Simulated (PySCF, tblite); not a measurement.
**C2H8Cl2Ga2O2: geometry, infrared bands and NMR shifts**

Aim: predict the infrared bands and NMR shifts of C2H8Cl2Ga2O2 (`C[O][Ga-]1([O]C)[Cl+][GaH2-][Cl+]1`).

Programs: tblite 0.8.0 and PySCF 2.14.0, with density-fitted response routines of our own. Each step states its level of theory. These are calculated values for one molecule in the gas phase, unless marked as measured. Atoms count from 0, in the outputs and in this text.

## Step 1: The molecule as given

16 atoms, charge 0, multiplicity 1; geometry from: force field or distance geometry start.

Bonds of the start (Å): C0–O1 1.39, O1–Ga2 1.83, Ga2–O3 1.81, O3–C4 1.39, Ga2–Cl5 2.21, Cl5–Ga6 2.22, Ga6–Cl7 2.22, Cl7–Ga2 2.18, C0–H8 1.11, C0–H9 1.12, C0–H10 1.12, C4–H11 1.09, C4–H12 1.12, C4–H13 1.11, Ga6–H14 1.60, Ga6–H15 1.59.

## Step 2: Relaxing the molecule with GFN2-xTB

The job: settings as JSON, then the geometry in Å.

```
{"job": {"kind": "relax", "xc": "GFN2-xTB", "basis": "xTB"}, "charge": 0, "multiplicity": 1}
C      0.116300     2.543600    -0.055400
O      0.080600     1.567100     0.937400
Ga    -0.154100    -0.113100     0.242500
O     -1.877900    -0.487500    -0.147300
C     -2.441000    -1.515500     0.599300
Cl     1.173600    -0.576500    -1.465300
Ga     2.699100    -1.025700     0.080200
Cl     0.987600    -1.592300     1.367100
H      1.046900     2.460400    -0.658300
H      0.061400     3.519200     0.498300
H     -0.810900     2.416900    -0.668500
H     -1.752100    -2.069200     1.242200
H     -2.975500    -2.167800    -0.134600
H     -3.246200    -1.078400     1.227000
H      3.407200     0.356100     0.484500
H      3.677600    -2.228500    -0.292900
```

On the command line:

```
> OMP_NUM_THREADS=1 python probes_run.py task.json out
```

One launch serves the whole session: the jobs run in the order shown.

Standard output:

```text
step      E/eV     max force
  0    -766.21165    2.194
  1    -766.41217    0.864
  2    -766.51180    0.519
  3    -766.55579    0.489
  4    -766.57970    0.447
  5    -766.59745    0.420
  6    -766.62105    0.570
  7    -766.64964    0.553
  8    -766.67541    0.481
  9    -766.69914    0.510
 10    -766.72721    0.477
 11    -766.75585    0.538
 12    -766.77801    0.447
 13    -766.79251    0.240
 14    -766.80328    0.245
 15    -766.81503    0.307
 16    -766.82820    0.303
 17    -766.83774    0.232
 18    -766.84373    0.193
 19    -766.84944    0.178
 20    -766.85581    0.212
 21    -766.86283    0.228
 22    -766.86979    0.184
 23    -766.87622    0.185
 24    -766.88263    0.192
 25    -766.88941    0.202
 26    -766.89584    0.185
 27    -766.90117    0.185
 28    -766.90559    0.187
 29    -766.90944    0.165
 30    -766.91375    0.177
 31    -766.92007    0.209
 32    -766.92806    0.209
 33    -766.93543    0.206
 34    -766.94081    0.147
 35    -766.94455    0.140
 36    -766.94794    0.139
 37    -766.95185    0.166
 38    -766.95548    0.145
 39    -766.95867    0.141
 40    -766.96224    0.172
 41    -766.96704    0.235
 42    -766.97359    0.304
 43    -766.98095    0.199
 44    -766.98495    0.129
 45    -766.98686    0.100
 46    -766.98895    0.099
 47    -766.99060    0.090
 48    -766.99182    0.071
 49    -766.99278    0.096
 50    -766.99396    0.105
 51    -766.99531    0.088
 52    -766.99671    0.082
 53    -766.99807    0.107
 54    -766.99942    0.091
 55    -767.00073    0.083
 56    -767.00199    0.099
 57    -767.00325    0.101
 58    -767.00459    0.103
 59    -767.00602    0.095
 60    -767.00748    0.106
 61    -767.00910    0.113
 62    -767.01079    0.116
 63    -767.01254    0.083
 64    -767.01381    0.092
 65    -767.01500    0.127
 66    -767.01634    0.129
 67    -767.01855    0.132
 68    -767.02112    0.119
 69    -767.02322    0.105
 70    -767.02450    0.083
 71    -767.02563    0.083
 72    -767.02733    0.101
 73    -767.02979    0.112
 74    -767.03248    0.119
 75    -767.03526    0.157
 76    -767.03835    0.153
 77    -767.04189    0.143
 78    -767.04501    0.164
 79    -767.04743    0.114
 80    -767.04879    0.118
 81    -767.05013    0.110
 82    -767.05201    0.102
 83    -767.05415    0.099
 84    -767.05592    0.109
 85    -767.05739    0.114
 86    -767.05872    0.099
 87    -767.05997    0.073
 88    -767.06103    0.071
 89    -767.06184    0.058
 90    -767.06235    0.054
 91    -767.06305    0.057
 92    -767.06358    0.049
 93    -767.06390    0.047
 94    -767.06412    0.042
 95    -767.06434    0.034
 96    -767.06454    0.034
 97    -767.06472    0.031
 98    -767.06491    0.027
 99    -767.06514    0.032
100    -767.06540    0.040
101    -767.06563    0.040
102    -767.06582    0.032
103    -767.06601    0.032
104    -767.06620    0.025
105    -767.06636    0.029
106    -767.06647    0.028
107    -767.06657    0.026
108    -767.06673    0.032
109    -767.06702    0.042
110    -767.06749    0.053
111    -767.06806    0.050
112    -767.06853    0.035
113    -767.06876    0.028
114    -767.06886    0.020
115    -767.06894    0.028
116    -767.06903    0.019
117    -767.06913    0.024
118    -767.06919    0.023
119    -767.06928    0.027
120    -767.06939    0.030
121    -767.06953    0.026
122    -767.06965    0.021
123    -767.06973    0.016
124    -767.06977    0.013
125    -767.06980    0.010
126    -767.06981    0.007
```

The steps of the relaxation: (not every step is listed)

| step | energy from step 0 (eV) | largest force (eV/Å) |
| --- | --- | --- |
| 0 | 0.0000 | 2.1943 |
| 1 | -0.2005 | 0.8636 |
| 2 | -0.3002 | 0.5191 |
| 3 | -0.3441 | 0.4887 |
| 4 | -0.3681 | 0.4470 |
| 5 | -0.3858 | 0.4198 |
| 6 | -0.4094 | 0.5703 |
| 7 | -0.4380 | 0.5527 |
| 8 | -0.4638 | 0.4812 |
| 19 | -0.6378 | 0.1781 |
| 30 | -0.7021 | 0.1768 |
| 41 | -0.7554 | 0.2349 |
| 52 | -0.7851 | 0.0821 |
| 63 | -0.8009 | 0.0831 |
| 74 | -0.8208 | 0.1190 |
| 85 | -0.8457 | 0.1143 |
| 96 | -0.8529 | 0.0345 |
| 107 | -0.8549 | 0.0255 |
| 118 | -0.8575 | 0.0231 |
| 121 | -0.8579 | 0.0258 |
| 122 | -0.8580 | 0.0214 |
| 123 | -0.8581 | 0.0161 |
| 124 | -0.8581 | 0.0132 |
| 125 | -0.8582 | 0.0096 |
| 126 | -0.8582 | 0.0073 |

Close pairs (by a distance rule), those that changed most:

| bond | before (Å) | after (Å) | change (Å) |
| --- | --- | --- | --- |
| O1–Ga2 | 1.833 | 1.749 | -0.084 |
| Ga2–Cl7 | 2.181 | 2.263 | +0.082 |
| Ga2–O3 | 1.807 | 1.748 | -0.059 |
| Ga6–H14 | 1.604 | 1.552 | -0.053 |
| Ga2–Cl5 | 2.212 | 2.264 | +0.052 |
| Ga6–Cl7 | 2.215 | 2.259 | +0.044 |
| Ga6–H15 | 1.595 | 1.552 | -0.043 |
| Cl5–Ga6 | 2.218 | 2.259 | +0.042 |

The end geometry stands in the next job.

## Step 3: Vibrational analysis with GFN2-xTB

The job: settings as JSON, then the geometry in Å.

```
{"job": {"kind": "ir", "xc": "GFN2-xTB", "basis": "xTB"}, "charge": 0, "multiplicity": 1}
C     -0.449888     2.832024     0.065064
O      0.198525     1.647037     0.502587
Ga     0.212482    -0.075869     0.200733
O     -1.142092    -1.152987    -0.043985
C     -2.436329    -1.442171     0.462383
Cl     1.540743    -0.824909    -1.473202
Ga     3.048271    -1.485290     0.074377
Cl     1.750354    -0.689680     1.742940
H      0.035597     3.220488    -0.832960
H     -0.357829     3.563180     0.872040
H     -1.508740     2.663259    -0.146546
H     -2.366985    -2.167448     1.275939
H     -3.014114    -1.873149    -0.358792
H     -2.944593    -0.545721     0.825873
H      4.333934    -0.624518    -0.043906
H      3.093065    -3.035302     0.133526
```

Standard output:

```text
mode    cm-1     km/mol
  1      32.0      0.09
  2      43.7      0.00
  3      64.2      4.63
  4      66.1      3.22
  5      68.3      2.96
  6      71.5      0.64
  7      76.9      0.30
  8     103.5      0.74
  9     107.8      5.53
 10     111.7      5.41
 11     187.0      7.37
 12     210.4      3.86
 13     215.2     55.18
 14     255.7     73.74
 15     264.7     67.01
 16     280.5      2.95
 17     369.4      0.02
 18     405.6     16.77
 19     411.8     61.58
 20     465.1     49.20
 21     525.3    376.57
 22     680.8    354.74
 23    1049.8    152.69
 24    1059.0    135.96
 25    1122.8      0.67
 26    1124.1      0.49
 27    1127.3      8.61
 28    1129.1     17.88
 29    1401.9      2.41
 30    1403.7      0.98
 31    1465.6      6.91
 32    1466.3      3.98
 33    1471.5      5.72
 34    1472.1      0.89
 35    1695.1     69.12
 36    1703.8    494.35
 37    2937.5     13.29
 38    2939.8     39.77
 39    2953.0     16.07
 40    2955.1     27.13
 41    2956.3     21.00
 42    2958.0     24.57
```

Which atoms move in the most intense modes:

| cm⁻¹ | km/mol | atoms |
| --- | --- | --- |
| 256 | 73.7 | Cl7 36 %, Cl5 35 %, Ga6 13 %, Ga2 11 % |
| 265 | 67.0 | Cl5 30 %, Cl7 28 %, Ga6 20 %, Ga2 15 % |
| 525 | 376.6 | H15 48 %, H14 47 % |
| 681 | 354.7 | H14 49 %, H15 49 % |
| 1050 | 152.7 | O1 33 %, C0 28 %, O3 19 %, C4 16 % |
| 1059 | 136.0 | O3 33 %, C4 29 %, O1 19 %, C0 16 % |
| 1695 | 69.1 | H15 53 %, H14 47 % |
| 1704 | 494.4 | H14 52 %, H15 46 % |

## Step 4: Shielding tensors: PBE0/pcSseg-1

Same as in step 3 but for these lines:

```diff
@@ -1,2 +1,2 @@
-{"job": {"kind": "ir", "xc": "GFN2-xTB", "basis": "xTB"}, "charge": 0, "multiplicity": 1}
+{"job": {"kind": "nmr", "xc": "PBE0", "basis": "pcSseg-1"}, "charge": 0, "multiplicity": 1}
 C     -0.449888     2.832024     0.065064
```

Level: GIAO PBE0/pcSseg-1 NMR shielding, non-relativistic, gas phase.

Standard output:

```text
coarse grid: 67960 points
cycle   1  E = -4999.8642734205  dE = -1.768e-01  |g| = 1.695e+00  |ddm| = 3.905e+00
cycle   2  E = -4999.2421118056  dE =  6.222e-01  |g| = 2.531e+00  |ddm| = 2.684e+00
cycle   3  E = -5000.1605991293  dE = -9.185e-01  |g| = 3.578e-01  |ddm| = 2.025e+00
cycle   4  E = -5000.1813217965  dE = -2.072e-02  |g| = 1.185e-01  |ddm| = 2.825e-01
cycle   5  E = -5000.1828340617  dE = -1.512e-03  |g| = 1.799e-02  |ddm| = 7.874e-02
cycle   6  E = -5000.1828861130  dE = -5.205e-05  |g| = 5.035e-03  |ddm| = 1.783e-02
cycle   7  E = -5000.1828906624  dE = -4.549e-06  |g| = 8.663e-04  |ddm| = 3.901e-03
final grid: 137880 points
cycle   8  E = -5000.1828884886  dE = -2.853e-08  |g| = 1.013e-03  |ddm| = 1.852e-03
cycle   9  E = -5000.1828883348  dE =  1.538e-07  |g| = 1.379e-03  |ddm| = 1.667e-03
cycle  10  E = -5000.1828886677  dE = -3.330e-07  |g| = 2.031e-04  |ddm| = 1.025e-03
cycle  11  E = -5000.1828886746  dE = -6.867e-09  |g| = 1.822e-05  |ddm| = 1.215e-04
cycle  12  E = -5000.1828886747  dE = -4.366e-11  |g| = 8.015e-06  |ddm| = 1.570e-05
converged SCF energy = -5000.1828886747

GIAO shielding tensors (ppm)
atom      isotropic    diamagn.    paramagn.     s11        s22        s33       span
  0 C      126.197     240.556    -114.360     94.979     98.182    185.428     90.449
  1 O      302.596     403.260    -100.664    268.346    297.246    342.194     73.848
  2 Ga    1566.852    2643.900   -1077.048   1367.125   1476.491   1856.941    489.816
  3 O      302.838     403.938    -101.100    269.750    297.506    341.258     71.508
  4 C      126.226     240.106    -113.880     94.880     98.279    185.519     90.639
  5 Cl     903.116    1151.491    -248.375    719.459    913.006   1076.882    357.423
  6 Ga    1439.996    2635.357   -1195.361   1292.444   1332.485   1695.059    402.615
  7 Cl     903.520    1151.164    -247.643    718.967    914.923   1076.672    357.706
  8 H       27.424      28.471      -1.047     22.497     24.720     35.055     12.558
  9 H       27.403      27.456      -0.053     22.596     24.424     35.189     12.593
 10 H       27.511      29.256      -1.745     22.348     25.093     35.092     12.744
 11 H       27.407      27.928      -0.521     22.477     24.697     35.047     12.569
 12 H       27.394      27.709      -0.314     22.596     24.397     35.191     12.595
 13 H       27.520      28.998      -1.478     22.359     25.082     35.118     12.759
 14 H       26.514      27.450      -0.936     20.246     20.669     38.628     18.382
 15 H       26.505      27.478      -0.974     20.226     20.728     38.561     18.335
```

Wall time 1.7 min (1 thread of Arm Neoverse N1, shared host); peak memory 1.2 GiB.

The references, computed at this level on geometries of the same kind, shield at (ppm): 1H TMS 31.72, 13C TMS 186.9, 17O H2O 336.1, 35Cl HCl 950. Their shielding less the atom's gives the shift. The references are single molecules in the gas phase, so shifts against H2O, NH3, PH3, H3PO4 or CFCl3 are not on the usual liquid scales and can be off by tens of ppm. Atoms listed in one row are averaged.

| atoms | environment | σ (ppm) | δ (ppm) |
| --- | --- | --- | --- |
| C0, C4 | methyl carbon bonded to O | 126.2 | 60.7 |
| H14, H15 | hydrogen on a Ga bonded to 2 Cl, in a 4-membered ring | 26.51 | 5.21 |
| H8, H9, H10, H11, H12, H13 | hydrogen on a methyl carbon bonded to O | 27.44 | 4.27 |
| O1, O3 | oxygen bonded to C, Ga | 302.7 | 33.4 |
| Ga6 | Ga bonded to 2 Cl, 2 H, in a 4-membered ring | 1440 | – |
| Ga2 | Ga bonded to 2 Cl, 2 O, in a 4-membered ring | 1567 | – |
| Cl5, Cl7 | chlorine bonded to 2 Ga, in a 4-membered ring | 903 | 46 |

The run also stored atomic charges by several schemes (e):

| atoms | Mulliken | IAO | Hirshfeld | ESP fit |
| --- | --- | --- | --- | --- |
| C0, C4 | 0.02 | -0.18 | -0.04 | 0.05 |
| O1, O3 | -0.76 | -0.62 | -0.31 | -0.60 |
| Ga2 | 1.20 | 0.98 | 0.50 | 0.99 |
| Cl5, Cl7 | -0.35 | -0.18 | -0.05 | -0.21 |
| Ga6 | 0.59 | 0.46 | 0.31 | 0.53 |

Mayer bond orders: C0–O1 0.90, O1–Ga2 0.88, Ga2–O3 0.88, O3–C4 0.90, Ga2–Cl5 0.51, Cl5–Ga6 0.49, Ga6–Cl7 0.49, Cl7–Ga2 0.51.

## Step 5: What came out

```
                                                                quantity                       value
                               strongest single infrared mode (GFN2-xTB)       1704 cm⁻¹, 494 km/mol
                                            zero-point energy (GFN2-xTB)               59.2 kcal/mol
 13C shifts against TMS (PBE0/pcSseg-1, means over atoms taken as alike)                    60.7 ppm
  1H shifts against TMS (PBE0/pcSseg-1, means over atoms taken as alike)              5.21, 4.27 ppm
 17O shifts against H2O (PBE0/pcSseg-1, means over atoms taken as alike)                    33.4 ppm
35Cl shifts against HCl (PBE0/pcSseg-1, means over atoms taken as alike)                      46 ppm
                                        shieldings of Ga (PBE0/pcSseg-1)  Ga6 1440.0, Ga2 1566.9 ppm
```

Over 126 steps the energy fell by 0.858 eV; of the close pairs, O1–Ga2 changed most, 1.833 to 1.749 Å. No mode is imaginary among the 42: a minimum at this level. The strongest single mode, at 1704 cm⁻¹, moves mainly H14 and H15. GFN2-xTB is a fitted tight-binding method: band positions and strengths are rough. Its intensities can rank the bands wrongly. At PBE0/pcSseg-1: The widest tensor belongs to Ga2: span 490 ppm, with a paramagnetic part of -1077 ppm. Spin-orbit coupling is left out, which matters for shieldings and couplings at and beside the heavy atoms.
